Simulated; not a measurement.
# Cs2Be: the cost of one run

Computed with an electronic-structure code (DFT PBE, scalar-relativistic, plane waves, PAW, unless a step's input says otherwise).

## (1) The system as given

Symmetry: P6/mmm, No. 191, hexagonal system. The conventional cell has a = 5.383 Å, b = 5.383 Å, c = 3.990 Å, α = 90.00°, β = 90.00°, γ = 120.00°. Cs (site symmetry -6m2) has 3 Cs at 3.11 Å as nearest neighbours. Around Be (site symmetry 6/mmm) lie 12 Cs at 3.69 Å and 2 Be at 3.99 Å.

Structure file:

```cif
data_structure
_symmetry_space_group_name_H-M 'P6/mmm'
_symmetry_Int_Tables_number 191
_cell_length_a 5.3831
_cell_length_b 5.3831
_cell_length_c 3.9896
_cell_angle_alpha 90.000
_cell_angle_beta 90.000
_cell_angle_gamma 120.000
_cell_volume 100.12
loop_
_atom_site_label
_atom_site_type_symbol
_atom_site_symmetry_multiplicity
_atom_site_Wyckoff_symbol
_atom_site_fract_x
_atom_site_fract_y
_atom_site_fract_z
_atom_site_occupancy
Cs1 Cs 2 d 0.33333 0.66667 0.50000 1
Be1 Be 1 a 0.00000 0.00000 0.00000 1
```

The cell is invented: species swapped into a database cell of YHg2 (P6/mmm, No. 191), with Be on the Y sites and Cs on the Hg sites. Its size is a rough estimate.

## (2) The guess as it stands, on a coarse mesh

input.yaml

```yaml
crystal:
  lattice:
    - [5.38306864, 0.0, 0.0]
    - [-2.69153432, 4.66187419, 0.0]
    - [0.0, 0.0, 3.98963018]
  atoms:
    - { symbol: Cs, position: [0.33333333, 0.66666667, 0.5] }
    - { symbol: Cs, position: [0.66666667, 0.33333333, 0.5] }
    - { symbol: Be, position: [0.0, 0.0, 0.0] }
basis:
  ecutwfc: 420
kpoints:
  mp_grid: { grid: [6, 6, 4] }
hamiltonian:
  xc: pbe
scf:
  occupations: { method: gaussian, width: 0.1 }
  lower_state_search: "off"
output:
  forces: true
  stress: true
  eigenvalues: true
```

Command:

```console
$ dft run input.yaml --threads 1 --pin off --max-ram 2048MiB --backend cpu --events-out ev --progress --plain --runs-dir out
```

What time and memory should one allow on 1 thread of Arm Neoverse N1, shared host?

About 4.2 s, with a peak of 0.33 GiB.
